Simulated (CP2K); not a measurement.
# ZrCl4 (zirconium tetrachloride): a chain of runs, part 2 of 2

CP2K 2026.2. Earlier steps stand in the parts before.

## 6. A geometry optimisation at PM6 (held atoms (4, 2), held value 4.5027 angstrom, restraint k 0.5 a.u.) (run 5)

mol.inp

```
&FORCE_EVAL
  METHOD QS
  &DFT
    &QS
      METHOD PM6
      EPS_DEFAULT 1.0E-10
      &SE
        &COULOMB
          CUTOFF [angstrom] 50
          RC_RANGE [angstrom] 0
        &END COULOMB
        &EXCHANGE
          CUTOFF [angstrom] 50
          RC_RANGE [angstrom] 0
        &END EXCHANGE
      &END SE
    &END QS
    &POISSON
      PERIODIC NONE
      POISSON_SOLVER ANALYTIC
    &END POISSON
    &SCF
      SCF_GUESS ATOMIC
      EPS_SCF 1.0E-06
      MAX_SCF 100
      ADDED_MOS 2
      &DIAGONALIZATION
        ALGORITHM STANDARD
      &END DIAGONALIZATION
      &MIXING
        METHOD DIRECT_P_MIXING
        ALPHA 0.4
      &END MIXING
      &SMEAR ON
        METHOD FERMI_DIRAC
        ELECTRONIC_TEMPERATURE [K] 300
      &END SMEAR
    &END SCF
    &PRINT
      &MOMENTS
        PERIODIC F
        REFERENCE COM
        MAX_MOMENT 1
      &END MOMENTS
      &MULLIKEN OFF
      &END MULLIKEN
      &HIRSHFELD OFF
      &END HIRSHFELD
    &END PRINT
  &END DFT
  &SUBSYS
    &CELL
      ABC 13.6 11.6 12
      PERIODIC NONE
    &END CELL
    &COORD
      Cl     1.916385     0.193869     3.129528
      Zr     2.024785     0.418169     0.891988
      Cl     3.527075    -1.040061     0.062418
      Cl    -2.023690    -0.418070    -0.892630
      Cl     2.652375     2.518579     0.377928
    &END COORD
    &TOPOLOGY
      &CENTER_COORDINATES
      &END CENTER_COORDINATES
    &END TOPOLOGY
    &COLVAR
      &DISTANCE
        ATOMS 4 2
      &END DISTANCE
    &END COLVAR
  &END SUBSYS
&END FORCE_EVAL

&MOTION
  &GEO_OPT
    OPTIMIZER BFGS
    MAX_ITER 100
    MAX_FORCE 0.001
    RMS_FORCE 6.7E-04
  &END GEO_OPT
  &CONSTRAINT
    &COLLECTIVE
      COLVAR 1
      INTERMOLECULAR T
      TARGET [angstrom] 4.5027
      &RESTRAINT
        K 0.5
      &END RESTRAINT
    &END COLLECTIVE
  &END CONSTRAINT
  &PRINT
    &TRAJECTORY
      &EACH
        GEO_OPT 1
      &END EACH
    &END TRAJECTORY
    &FORCES ON
      &EACH
        GEO_OPT 1
      &END EACH
    &END FORCES
    &RESTART OFF
    &END RESTART
    &RESTART_HISTORY OFF
    &END RESTART_HISTORY
  &END PRINT
&END MOTION

&GLOBAL
  PROJECT mol
  RUN_TYPE GEO_OPT
  PRINT_LEVEL LOW
&END GLOBAL
```

Command:

```bash
OMP_NUM_THREADS=1 cp2k.psmp -i mol.inp -o mol.out
```

Standard output:

```text
CP2K| version string:                                       CP2K version 2026.2
[...]
 GLOBAL| Method name                                                        CP2K
[...]
 GLOBAL| Run type                                                        GEO_OPT
[...]
                             - Atoms:                                          5
[...]
                             - Spherical basis functions:                     45
[...]
 Number of electrons:                                                         32
[...]
     1 P_Mix/Diag. 0.40E+00    0.0     1.92544239       -37.1989676807 -3.72E+01
[...]
  *** SCF run converged in    20 steps ***
[...]
 ENERGY| Total FORCE_EVAL ( QS ) energy [hartree]            -39.698392833974303
[...]
 OPT| Step number                                                              0
[...]
 OPT| Total energy [hartree]                                      -39.6983928340
[...]
    10 DIIS/Diag.  0.23E-06    0.0     0.00000094       -39.7039679778 -1.66E-12
  *** SCF run converged in    10 steps ***
  Core-core repulsion energy [eV]:                           1382.97132721302819
  Core Hamiltonian energy [eV]:                             -1738.35221665148015
  Two-electron integral energy [eV]:                        -1450.03804766646158
  Electronic energy [eV]:                                   -2463.37124048471105
  Electronic entropic energy:                                  -0.00000000000000
  Fermi energy:                                                -0.16827431407230
  Total energy [eV]:                                        -1080.39991327168286
  Atomic reference energy [eV]:                              1075.53994979671916
  Heat of formation [kcal/mol]:                              -112.07342905523596
[...]
 ENERGY| Total FORCE_EVAL ( QS ) energy [hartree]            -39.703825596972884
[...]
```

It took 1.5 s on 1 thread of Intel Xeon 6975P-C (Granite Rapids), shared host; peak memory 0.19 GiB.

The path in brief:

```
step  energy from the first frame kept (eV)
   1                                 0.0000
   2                                -1.3169
   3                                -1.3719
   4                                -1.3877
   5                                -1.3948
   6                                -1.4066
   7                                -1.4087
   8                                -1.4091
   9                                -1.4091
  10                                -1.4091
```

After the run. Bond lengths: Cl1–Zr2 2.311 Å, Zr2–Cl3 2.311 Å, Zr2–Cl5 2.311 Å. Angles: Cl1–Zr2–Cl3 114.8°, Cl1–Zr2–Cl5 114.8°, Cl3–Zr2–Cl5 114.8°.

## 7. A structure relaxation at PM6 (held atoms (4, 2), held value 5.6284 angstrom, restraint k 0.5 a.u.) (run 6)

qs.inp

```
&GLOBAL
    PROJECT_NAME qs
    RUN_TYPE GEO_OPT
    PRINT_LEVEL LOW
&END GLOBAL

&FORCE_EVAL
    METHOD Quickstep
    &DFT
        &QS
            METHOD PM6
            EPS_DEFAULT 1.0E-10
            &SE
                &COULOMB
                    CUTOFF [angstrom] 50
                    RC_RANGE [angstrom] 0
                &END COULOMB
                &EXCHANGE
                    CUTOFF [angstrom] 50
                    RC_RANGE [angstrom] 0
                &END EXCHANGE
            &END SE
        &END QS
        &POISSON
            PERIODIC NONE
            POISSON_SOLVER ANALYTIC
        &END POISSON
        &SCF
            SCF_GUESS ATOMIC
            EPS_SCF 1.0E-06
            MAX_SCF 100
            ADDED_MOS 2
            &DIAGONALIZATION
                ALGORITHM STANDARD
            &END DIAGONALIZATION
            &MIXING
                METHOD DIRECT_P_MIXING
                ALPHA 0.4
            &END MIXING
            &SMEAR ON
                METHOD FERMI_DIRAC
                ELECTRONIC_TEMPERATURE [K] 300
            &END SMEAR
        &END SCF
        &PRINT
            &MOMENTS
                PERIODIC F
                REFERENCE COM
                MAX_MOMENT 1
            &END MOMENTS
            &MULLIKEN OFF
            &END MULLIKEN
            &HIRSHFELD OFF
            &END HIRSHFELD
        &END PRINT
    &END DFT
    &SUBSYS
        &CELL
            ABC 14.6 11.6 12.5
            PERIODIC NONE
        &END CELL
        &COORD
            Cl     2.928526     0.402933     3.575692
            Zr     3.036926     0.627233     1.338152
            Cl     4.539216    -0.830997     0.508582
            Cl    -2.023690    -0.418070    -0.892630
            Cl     3.664516     2.727643     0.824092
        &END COORD
        &TOPOLOGY
            &CENTER_COORDINATES
            &END CENTER_COORDINATES
        &END TOPOLOGY
        &COLVAR
            &DISTANCE
                ATOMS 4 2
            &END DISTANCE
        &END COLVAR
    &END SUBSYS
&END FORCE_EVAL

&MOTION
    &GEO_OPT
        OPTIMIZER BFGS
        MAX_ITER 100
        MAX_FORCE 0.001
        RMS_FORCE 6.7E-04
    &END GEO_OPT
    &CONSTRAINT
        &COLLECTIVE
            COLVAR 1
            INTERMOLECULAR T
            TARGET [angstrom] 5.6284
            &RESTRAINT
                K 0.5
            &END RESTRAINT
        &END COLLECTIVE
    &END CONSTRAINT
    &PRINT
        &TRAJECTORY
            &EACH
                GEO_OPT 1
            &END EACH
        &END TRAJECTORY
        &FORCES ON
            &EACH
                GEO_OPT 1
            &END EACH
        &END FORCES
        &RESTART OFF
        &END RESTART
        &RESTART_HISTORY OFF
        &END RESTART_HISTORY
    &END PRINT
&END MOTION
```

Command:

```bash
OMP_NUM_THREADS=1 cp2k.psmp -i qs.inp > qs.out 2>&1
```

Standard output:

```text
CP2K| version string:                                       CP2K version 2026.2
[...]
 GLOBAL| Method name                                                        CP2K
[...]
 GLOBAL| Run type                                                        GEO_OPT
[...]
                             - Atoms:                                          5
[...]
                             - Spherical basis functions:                     45
[...]
 Number of electrons:                                                         32
[...]
     1 P_Mix/Diag. 0.40E+00    0.0     1.92560591       -37.1997977150 -3.72E+01
[...]
  *** SCF run converged in    33 steps ***
[...]
 ENERGY| Total FORCE_EVAL ( QS ) energy [hartree]            -39.671546617320509
[...]
 OPT| Step number                                                              0
[...]
 OPT| Total energy [hartree]                                      -39.6715466173
[...]
     9 DIIS/Diag.  0.60E-07    0.0     0.00000047       -39.6784156853 -2.90E-12
  *** SCF run converged in     9 steps ***
  Core-core repulsion energy [eV]:                           1314.79927562459466
  Core Hamiltonian energy [eV]:                             -1735.36469007114920
  Two-electron integral energy [eV]:                        -1318.27837117232366
  Electronic energy [eV]:                                   -2394.50387565731080
  Electronic entropic energy:                                  -0.00000000000000
  Fermi energy:                                                -0.18976876866548
  Total energy [eV]:                                        -1079.70460003271637
  Atomic reference energy [eV]:                              1075.53994979671916
  Heat of formation [kcal/mol]:                               -96.03912357950179
[...]
 ENERGY| Total FORCE_EVAL ( QS ) energy [hartree]            -39.678379460837455
[...]
```

Wall time 1.6 s (1 thread of Intel Xeon 6975P-C (Granite Rapids), shared host); peak memory 0.19 GiB.

Step by step:

```
step  energy from the first frame kept (eV)
   1                                 0.0000
   2                                 0.0984
   3                                -0.3451
   4                                -0.3670
   5                                -0.3803
   6                                -0.4087
   7                                -0.4111
   8                                -0.4113
   9                                -0.4113
  10                                -0.4113
```

After the run. Bond lengths: Cl1–Zr2 2.300 Å, Zr2–Cl3 2.300 Å, Zr2–Cl5 2.300 Å. Angles: Cl1–Zr2–Cl3 117.0°, Cl1–Zr2–Cl5 117.0°, Cl3–Zr2–Cl5 116.9°.

## 8. Summary of results

The summary covers parts 1 to 2.

```
                           quantity            value
run 1, PM6: total energy at the end     -39.84056 Eh
          run 1, PM6: dipole moment           0.73 D
      run 1, PM6: heat of formation  -197.9 kcal/mol
run 2, PM6: total energy at the end     -39.81385 Eh
          run 2, PM6: dipole moment           3.98 D
      run 2, PM6: heat of formation  -181.8 kcal/mol
run 3, PM6: total energy at the end     -39.76149 Eh
          run 3, PM6: dipole moment           8.50 D
      run 3, PM6: heat of formation  -148.7 kcal/mol
run 4, PM6: total energy at the end     -39.72620 Eh
          run 4, PM6: dipole moment          12.67 D
      run 4, PM6: heat of formation  -126.2 kcal/mol
run 5, PM6: total energy at the end     -39.70383 Eh
          run 5, PM6: dipole moment          16.41 D
      run 5, PM6: heat of formation  -112.1 kcal/mol
run 6, PM6: total energy at the end     -39.67838 Eh
          run 6, PM6: dipole moment          21.62 D
      run 6, PM6: heat of formation   -96.0 kcal/mol
```

One bond (run 6, PM6) is far stretched, which a spin-restricted single reference describes badly. One bond (run 5, PM6) is far stretched, which a spin-restricted single reference describes badly.
